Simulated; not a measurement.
# OsO (P6/mmm): convergence with k mesh

Aim: find how far k mesh must go before the results for OsO settle, at PBE. This setting moves, with any that are tied to it; all else stays.

All numbers are computed with an electronic-structure code; they aren't measurements. Logs are shortened: lines on timing, memory, paths and dates and some standing lists are left out, and cuts for length are marked.

**1. The crystal as given**

Symmetry: P6/mmm, No. 191, hexagonal system. The conventional cell has a = 3.321 Å, b = 3.321 Å, c = 4.659 Å, α = 90.00°, β = 90.00°, γ = 120.00°. Around Os (site symmetry 6/mmm) lie 2 O at 2.33 Å. Around O (site symmetry 6/mmm) lie 2 Os at 2.33 Å.

The cell was built by a generator and needn't be a form met in nature.

**2. With k mesh 3 × 3 × 2**

Contents of input.yaml:

```yaml
crystal:
  lattice:
    - [3.32111676, 0.0, 0.0]
    - [-1.66055838, 2.87617148, 0.0]
    - [0.0, 0.0, 4.6590329]
  atoms:
    - { symbol: Os, position: [0.0, 0.0, 0.5] }
    - { symbol: O, position: [0.0, 0.0, 0.0] }
hamiltonian:
  xc: pbe
  pseudopotentials: { kind: paw_fr }
magnetization:
  noncollinear: true
  spin_orbit: true
kpoints:
  mp_grid: { grid: [3, 3, 2] }
scf:
  occupations: { method: gaussian, width: 0.05 }
output:
  forces: true
  stress: true
  eigenvalues: true
```

Potentials or basis: built-in PAW.

The run is started by

```console
dft run input.yaml --threads 2 --pin off --max-ram 5632MiB --backend cpu --events-out ev --progress --plain --runs-dir out
```

Run time: 1.3 s. Hardware: 2 threads of Arm Neoverse V2, shared host; peak memory 0.33 GiB.

Results:

* Free energy: -11974.4367 eV
* Pressure: -37.2 GPa
* Band gap on the k mesh: none (metal or under the smearing width)

**3. With k mesh 4 × 4 × 2**

input.yaml, as its differences from that of step 2:

```diff
@@ -15,3 +15,3 @@
 kpoints:
-  mp_grid: { grid: [3, 3, 2] }
+  mp_grid: { grid: [4, 4, 2] }
 scf:
```

Potentials or basis: built-in PAW.

The run is started by

```console
dft run input.yaml --threads 2 --pin off --max-ram 5632MiB --backend cpu --events-out ev --progress --plain --runs-dir out
```

Run time: 1.5 s. Hardware: 2 threads of Arm Neoverse V2, shared host; peak memory 0.33 GiB.

What came out:

```yaml
Free_energy: -11974.8190 eV
Pressure: -39.6 GPa
Band_gap_on_the_k_mesh: none (metal or under the smearing width)
```

**4. With k mesh 4 × 4 × 3**

input.yaml, as its differences from that of step 3:

```diff
@@ -15,3 +15,3 @@
 kpoints:
-  mp_grid: { grid: [4, 4, 2] }
+  mp_grid: { grid: [4, 4, 3] }
 scf:
```

The run is started by

```console
dft run input.yaml --threads 2 --pin off --max-ram 5632MiB --backend cpu --events-out ev --progress --plain --runs-dir out
```

Wall time 1.6 s (2 threads of Arm Neoverse V2, shared host); peak memory 0.33 GiB.

Results:

- Free energy: -11974.8551 eV
- Pressure: -39.1 GPa
- Band gap on the k mesh: none (metal or under the smearing width)

**5. With k mesh 5 × 5 × 3**

input.yaml, as its differences from that of step 4:

```diff
@@ -15,3 +15,3 @@
 kpoints:
-  mp_grid: { grid: [4, 4, 3] }
+  mp_grid: { grid: [5, 5, 3] }
 scf:
```

The run is started by

```console
dft run input.yaml --threads 2 --pin off --max-ram 5632MiB --backend cpu --events-out ev --progress --plain --runs-dir out
```

Run time: 1.5 s. Hardware: 2 threads of Arm Neoverse V2, shared host; peak memory 0.34 GiB.

Results:

- Free energy: -11974.7515 eV
- Pressure: -38.6 GPa
- Band gap on the k mesh: none (metal or under the smearing width)

**6. With k mesh 7 × 7 × 4**

input.yaml, as its differences from that of step 5:

```diff
@@ -15,3 +15,3 @@
 kpoints:
-  mp_grid: { grid: [5, 5, 3] }
+  mp_grid: { grid: [7, 7, 4] }
 scf:
```

Potentials or basis: built-in PAW.

The run is started by

```console
dft run input.yaml --threads 2 --pin off --max-ram 5632MiB --backend cpu --events-out ev --progress --plain --runs-dir out
```

Wall time 3.4 s (2 threads of Arm Neoverse V2, shared host); peak memory 0.39 GiB.

Results (log left out):

```yaml
Free_energy: -11974.7677 eV
Pressure: -38.6 GPa
Band_gap_on_the_k_mesh: none (metal or under the smearing width)
```

**7. With k mesh 8 × 8 × 5**

input.yaml, as its differences from that of step 6:

```diff
@@ -15,3 +15,3 @@
 kpoints:
-  mp_grid: { grid: [7, 7, 4] }
+  mp_grid: { grid: [8, 8, 5] }
 scf:
```

The run is started by

```console
dft run input.yaml --threads 2 --pin off --max-ram 5632MiB --backend cpu --events-out ev --progress --plain --runs-dir out
```

Run time: 4.1 s. Hardware: 2 threads of Arm Neoverse V2, shared host; peak memory 0.39 GiB.

Results (log left out):

| Quantity | Value |
| --- | --- |
| Free energy | -11974.7493 eV |
| Pressure | -38.5 GPa |
| Band gap on the k mesh | none (metal or under the smearing width) |

**8. With k mesh 10 × 10 × 7**

input.yaml, as its differences from that of step 7:

```diff
@@ -15,3 +15,3 @@
 kpoints:
-  mp_grid: { grid: [8, 8, 5] }
+  mp_grid: { grid: [10, 10, 7] }
 scf:
```

The run is started by

```console
dft run input.yaml --threads 2 --pin off --max-ram 5632MiB --backend cpu --events-out ev --progress --plain --runs-dir out
```

Run time: 5.9 s. Hardware: 2 threads of Arm Neoverse V2, shared host; peak memory 0.43 GiB.

Results (log left out):

* Free energy: -11974.7732 eV
* Pressure: -38.6 GPa
* Band gap on the k mesh: none (metal or under the smearing width)

**9. With k mesh 13 × 13 × 8**

input.yaml, as its differences from that of step 8:

```diff
@@ -15,3 +15,3 @@
 kpoints:
-  mp_grid: { grid: [10, 10, 7] }
+  mp_grid: { grid: [13, 13, 8] }
 scf:
```

Potentials or basis: built-in PAW.

The run is started by

```console
dft run input.yaml --threads 2 --pin off --max-ram 5632MiB --backend cpu --events-out ev --progress --plain --runs-dir out
```

Run time: 11 s. Hardware: 2 threads of Arm Neoverse V2, shared host; peak memory 0.51 GiB.

The run converged. Its results:

| Item | Value |
| --- | --- |
| Free energy | -11974.7735 eV |
| Pressure | -38.6 GPa |
| Band gap on the k mesh | none (metal or under the smearing width) |

**10. With k mesh 15 × 15 × 9**

input.yaml, as its differences from that of step 9:

```diff
@@ -15,3 +15,3 @@
 kpoints:
-  mp_grid: { grid: [13, 13, 8] }
+  mp_grid: { grid: [15, 15, 9] }
 scf:
```

Potentials or basis: built-in PAW.

The run is started by

```console
dft run input.yaml --threads 2 --pin off --max-ram 5632MiB --backend cpu --events-out ev --progress --plain --runs-dir out
```

What it wrote:

```text
Warning: RAYON_NUM_THREADS=2 ignored (pool sized by the plan → 2); use --threads N
Engine: dft, aarch64-unknown-linux-gnu
Pseudopotentials: kind: paw_fr
Pseudopotential: Os, paw_fr, valence charge 16, recommended cutoff 420 eV (normal), Os.paw#standard-fr
Pseudopotential: O, paw_fr, valence charge 6, recommended cutoff 420 eV (normal), O.paw#standard-fr
Functional definition: PBE
  parameter kappa = 0.804
  parameter beta = 0.06672455060314922
  exchange = pbe_x(kappa = kappa, mu = beta*pi^2/3)
  correlation = pbe_c(beta = beta)
non-collinear run that drives no moment, with spin-orbit: no starting moment large enough to seed its density (crystal.atoms[].spin), no starting occupations that ask for one, no magnetisation constraint and no magnetic field, so the semilocal B_xc is pinned to zero
Crystal: 2 atoms, lattice volume = 44.504 Å³
Basis set: ecut = 420 eV, 915 PW (Γ), exchange–correlation on 48×48×64 points (8 copies of the dense FFT grid, shifted against one another)
Bands: 30, of which v1, the nominal top of the filled ones, is band 22 counted from 1 (21 counted from 0)
Symmetry: 24 space group operations + 24 with time reversal
Magnetic group: BNS 191.234 (UNI 1464), of the structure as read, at distance tolerance 3.5e-5 Å
k-points: 135 of 2025
Projection manifold: j_resolved (fully-relativistic pseudo-atomic orbitals)
Non-local potential: Os, projectors of the file, l = 0: 3, l = 1: 4, l = 2: 4, l = 3: 2
Non-local potential: O, projectors of the file, l = 0: 2, l = 1: 4, l = 2: 2
PAW form: soft (Blöchl's): semilocal exchange-correlation on the pseudo side does not see the compensation charge
PAW one-centre angular grid: Os, 590 points (default); XC on 64 Gauss nodes
PAW one-centre angular grid: O, 110 points (default); XC on 64 Gauss nodes
Initial density: superposition of atomic densities (chi_scale 0.1, normalization cell, long waves kept (reshape's long-wave potential 0.13 eV rms))
Initial wavefunctions: pseudopotential atomic-orbital guess
Functional: x = pbe(κ = 0.804, μ = 0.2195149727645171), c = pbe(β = 0.06672455060314922)
SCF iter   1: F=—  HF=-11977.931394 eV  |F-HF|=—  |Δ(HF+E_count)|=         —  Δρ=2.75e-1  dr2=5.91e1  dr2_m=0.00e0 (ungated)  ethr=3.10e-3  |M|=0.00e0 ∫|m|=0.00e0 μB  |m|>n=0.0e0 m-floor=0.0e0 τ_xc=0.0e0  β_m=0.30  ⟨swp⟩=7.5  Hψ=10082  notcnv=0
preconditioner: auto → none  [metal: Δε(μ)=0.024 eV  Ē_g=6.813 eV  σ=0.050 eV  W_gap=0.26  n_scr=8 (ndim 8)  ℏωp=20.8 eV  f_vac=0.029  D(μ)=2.26/eV (n_scr^D=22)  sad-step TF]
SCF iter   2: F=—  HF=-11976.978101 eV  |F-HF|=—  |Δ(HF+E_count)|=   9.53e-1  Δρ=1.75e-1  dr2=1.63e1  dr2_m=0.00e0 (ungated)  ethr=3.10e-3  |M|=0.00e0 ∫|m|=0.00e0 μB  |m|>n=0.0e0 m-floor=0.0e0 τ_xc=0.0e0  β_m=0.25  ⟨swp⟩=3.5  Hψ=5005  notcnv=0  defer=288
SCF iter   3: F=—  HF=-11975.206442 eV  |F-HF|=—  |Δ(HF+E_count)|=    1.77e0  Δρ=8.60e-2  dr2=4.69e0  dr2_m=0.00e0 (ungated)  ethr=3.10e-3  |M|=0.00e0 ∫|m|=0.00e0 μB  |m|>n=0.0e0 m-floor=0.0e0 τ_xc=0.0e0  β_m=0.25  ⟨swp⟩=2.1  Hψ=3908  notcnv=0  defer=300
SCF iter   4: F=—  HF=-11974.774039 eV  |F-HF|=—  |Δ(HF+E_count)|=   4.32e-1  Δρ=2.17e-2  dr2=1.34e-1  dr2_m=0.00e0 (ungated)  ethr=3.10e-3  |M|=0.00e0 ∫|m|=0.00e0 μB  |m|>n=0.0e0 m-floor=0.0e0 τ_xc=0.0e0  β_m=0.43  ⟨swp⟩=2.3  Hψ=3740  notcnv=0  defer=316
SCF iter   5: F=—  HF=-11974.782589 eV  |F-HF|=—  |Δ(HF+E_count)|=   8.55e-3  Δρ=1.40e-2  dr2=1.06e-1  dr2_m=0.00e0 (ungated)  ethr=6.10e-4  |M|=0.00e0 ∫|m|=0.00e0 μB  |m|>n=0.0e0 m-floor=0.0e0 τ_xc=0.0e0  β_m=0.33  ⟨swp⟩=2.1  Hψ=3339  notcnv=0  defer=304
SCF iter   6: F=—  HF=-11974.772375 eV  |F-HF|=—  |Δ(HF+E_count)|=   1.02e-2  Δρ=7.20e-3  dr2=2.82e-2  dr2_m=0.00e0 (ungated)  ethr=4.83e-4  |M|=0.00e0 ∫|m|=0.00e0 μB  |m|>n=0.0e0 m-floor=0.0e0 τ_xc=0.0e0  β_m=0.67  ⟨swp⟩=1.4  Hψ=2384  notcnv=0  defer=296
SCF iter   7: F=—  HF=-11974.769977 eV  |F-HF|=—  |Δ(HF+E_count)|=   2.40e-3  Δρ=1.32e-3  dr2=7.80e-4  dr2_m=0.00e0 (ungated)  ethr=1.28e-4  |M|=0.00e0 ∫|m|=0.00e0 μB  |m|>n=0.0e0 m-floor=0.0e0 τ_xc=0.0e0  β_m=0.69  ⟨swp⟩=1.1  Hψ=1922  notcnv=0  defer=298
SCF iter   8: F=—  HF=-11974.769936 eV  |F-HF|=—  |Δ(HF+E_count)|=   4.14e-5  Δρ=1.37e-4  dr2=1.02e-5  dr2_m=0.00e0 (ungated)  ethr=3.54e-6  |M|=0.00e0 ∫|m|=0.00e0 μB  |m|>n=0.0e0 m-floor=0.0e0 τ_xc=0.0e0  β_m=0.85  ⟨swp⟩=2.3  Hψ=2733  notcnv=0  defer=290
SCF iter   9: F=—  HF=-11974.769937 eV  |F-HF|=—  |Δ(HF+E_count)|=   7.82e-7  Δρ=4.73e-5  dr2=8.17e-7  dr2_m=0.00e0 (ungated)  ethr=4.65e-8  |M|=0.00e0 ∫|m|=0.00e0 μB  |m|>n=0.0e0 m-floor=0.0e0 τ_xc=0.0e0  β_m=0.70  ⟨swp⟩=1.6  Hψ=2074  notcnv=0  defer=290
SCF iter  10: F=—  HF=-11974.769937 eV  |F-HF|=—  |Δ(HF+E_count)|=   1.54e-7  Δρ=2.57e-5  dr2=5.87e-7  dr2_m=0.00e0 (ungated)  ethr=4.55e-10  |M|=0.00e0 ∫|m|=0.00e0 μB  |m|>n=0.0e0 m-floor=0.0e0 τ_xc=0.0e0  β_m=0.78  ⟨swp⟩=9.1  Hψ=8979  notcnv=0
SCF iter  11: F=-11974.769936 eV  HF=-11974.769936 eV  |F-HF|=1.27e-8  |Δ(HF+E_count)|=   5.15e-8  Δρ=4.52e-6  dr2=1.36e-8  dr2_m=0.00e0 (ungated)  ethr=4.55e-10  |M|=0.00e0 ∫|m|=0.00e0 μB  |m|>n=0.0e0 m-floor=0.0e0 τ_xc=0.0e0  ⟨swp⟩=2.7  Hψ=6094  notcnv=0
SCF 1 converged in 11 iterations: F = -11974.769936 eV  dr2 = 1.36e-8
SCF converged after 11 iterations
Magnetization: |M| = 0.0000 μB,  M = (+0.0000, +0.0000, +0.0000) μB
Absolute magnetization: 0.0000 μB (∫|m|)
  site 0: m = (+0.0000, +0.0000, +0.0000) μB, |m| = 0.0000 μB  (R = 0.96 Å)
  site 1: m = (+0.0000, +0.0000, +0.0000) μB, |m| = 0.0000 μB  (R = 0.96 Å)
Free energy (F): -11974.769936 eV
Harris-Foulkes:  -11974.769936 eV  (|F-HF|=1.27e-8)
Internal energy: -11974.764873 eV  (E = F + TS)
E sigma→0 (E₀):  -11974.767405 eV
Entropy (-TS):   -0.005063 eV (-2.532 meV/atom)
Fermi energy:    5.858964 eV
--- Per-component energies (eV) ---
  E_band       = -377.170334
  E_kinetic    = 716.577001
  E_local      = -2058.074777  (includes V_loc(G=0)·N_el)
  E_nonlocal   = 36.651267
  E_hartree    = 764.944237
  E_xc         = -329.702420
  E_vxc        = -363.543464  (∫ρ·V_xc dr)
  E_paw        = -9190.352403  (= ΣΔE_a)
  E_vpaw       = -238.670908  (= ΣTr[D̂ρ^β])
  E_aug_tail   = 0.002213  (compensation charges beyond the density's cutoff)
  E_ewald      = -1914.809990
  E_smearing   = -0.005063  (= −TS)
  E_closure    = -0.000000  (closes the sum)
  Σ components = -11974.769936   (vs F -11974.769936, Δ=0.00e0)
--- Forces (eV/Å), atoms counted from 1 ---
  atom   1  Os     0.00000000    -0.00000000     0.00000000
  atom   2  O     -0.00000000     0.00000000     0.00000000
  max |Σ_I F_I| component: 1.68e-29 eV/Å
--- Stress (GPa, compression-positive) ---
      -20.667227       0.000000       0.000000
        0.000000     -20.667227      -0.000000
        0.000000      -0.000000     -74.573871
  P = ⅓ Tr σ = -38.6361 GPa (-386.361 kbar)
--- Band table (eV; the first three rows and the last of 135) ---
  k-point 0: bands = ["-80.1287", "-80.1287", "-48.5083", "-48.5083", "-36.3846", "-36.3846", "-36.0721", "-36.0721", "-10.8719", "-10.8719", "1.7513", "1.7513", "2.8486", "2.8486", "4.2884", "4.2884", "5.0800", "5.0800", "5.1157", "5.1157", "5.2383", "5.2383", "5.2414", "5.2414", "6.0631", "6.0631", "6.5132", "6.5132", "13.2208", "13.2208"]
  k-point 1: bands = ["-80.1287", "-80.1287", "-48.5083", "-48.5083", "-36.3847", "-36.3847", "-36.0721", "-36.0721", "-10.8498", "-10.8498", "1.6828", "1.6828", "2.5474", "2.5474", "4.2779", "4.2779", "4.8335", "4.8335", "5.0036", "5.0036", "5.2424", "5.2424", "5.5981", "5.5981", "6.2143", "6.2143", "6.9213", "6.9213", "12.9000", "12.9000"]
  k-point 2: bands = ["-80.1287", "-80.1287", "-48.5083", "-48.5083", "-36.3851", "-36.3851", "-36.0721", "-36.0721", "-10.7929", "-10.7929", "1.3481", "1.3481", "2.1905", "2.1905", "4.2435", "4.2435", "4.5635", "4.5635", "4.8148", "4.8148", "5.2448", "5.2448", "6.0283", "6.0283", "6.5106", "6.5106", "7.8775", "7.8775", "12.2494", "12.2494"]
  k-point 134: bands = ["-80.1254", "-80.1254", "-48.5236", "-48.5236", "-36.4026", "-36.4026", "-36.1463", "-36.1463", "-10.4357", "-10.4357", "1.2562", "1.2562", "3.0502", "3.0502", "3.1724", "3.1724", "4.4245", "4.4245", "4.9913", "4.9913", "5.9737", "5.9737", "6.3943", "6.3943", "7.6220", "7.6220", "11.6862", "11.6862", "12.1323", "12.1323"]
```

It took 14 s on 2 threads of Arm Neoverse V2, shared host; peak memory 0.55 GiB.

Results:

```yaml
Free_energy: -11974.7699 eV
Pressure: -38.6 GPa
Band_gap_on_the_k_mesh: none (metal or under the smearing width)
```

**11. Summary**

| k mesh | energy less the tightest run, at zero smearing (meV/atom) | pressure (GPa) | SCF cycles | CPU time (s) | peak memory (GiB) |
| --- | --- | --- | --- | --- | --- |
| 3 × 3 × 2 | 166.80 | -37.24 | 14 | 2.4 | 0.33 |
| 4 × 4 × 2 | -24.89 | -39.63 | 14 | 2.7 | 0.33 |
| 4 × 4 × 3 | -40.92 | -39.12 | 16 | 2.9 | 0.33 |
| 5 × 5 × 3 | 10.79 | -38.62 | 11 | 2.7 | 0.34 |
| 7 × 7 × 4 | 1.56 | -38.58 | 13 | 6.4 | 0.39 |
| 8 × 8 × 5 | 10.39 | -38.52 | 14 | 8 | 0.39 |
| 10 × 10 × 7 | -1.70 | -38.62 | 11 | 12 | 0.43 |
| 13 × 13 × 8 | -1.96 | -38.65 | 11 | 21 | 0.51 |
| 15 × 15 × 9 | 0.00 | -38.64 | 11 | 29 | 0.55 |

Against the tightest run, the pressure stays within 0.1 GPa from 10 × 10 × 7 on. Not settled before the last step: the energy (to 1 meV/atom). Meshes of other sizes hit other points, so gaps and Fermi surfaces needn't settle smoothly. The tightest run that finished is the yardstick and may itself not be fully converged.

Caveats: the pressure on the cell as given is tens of GPa.
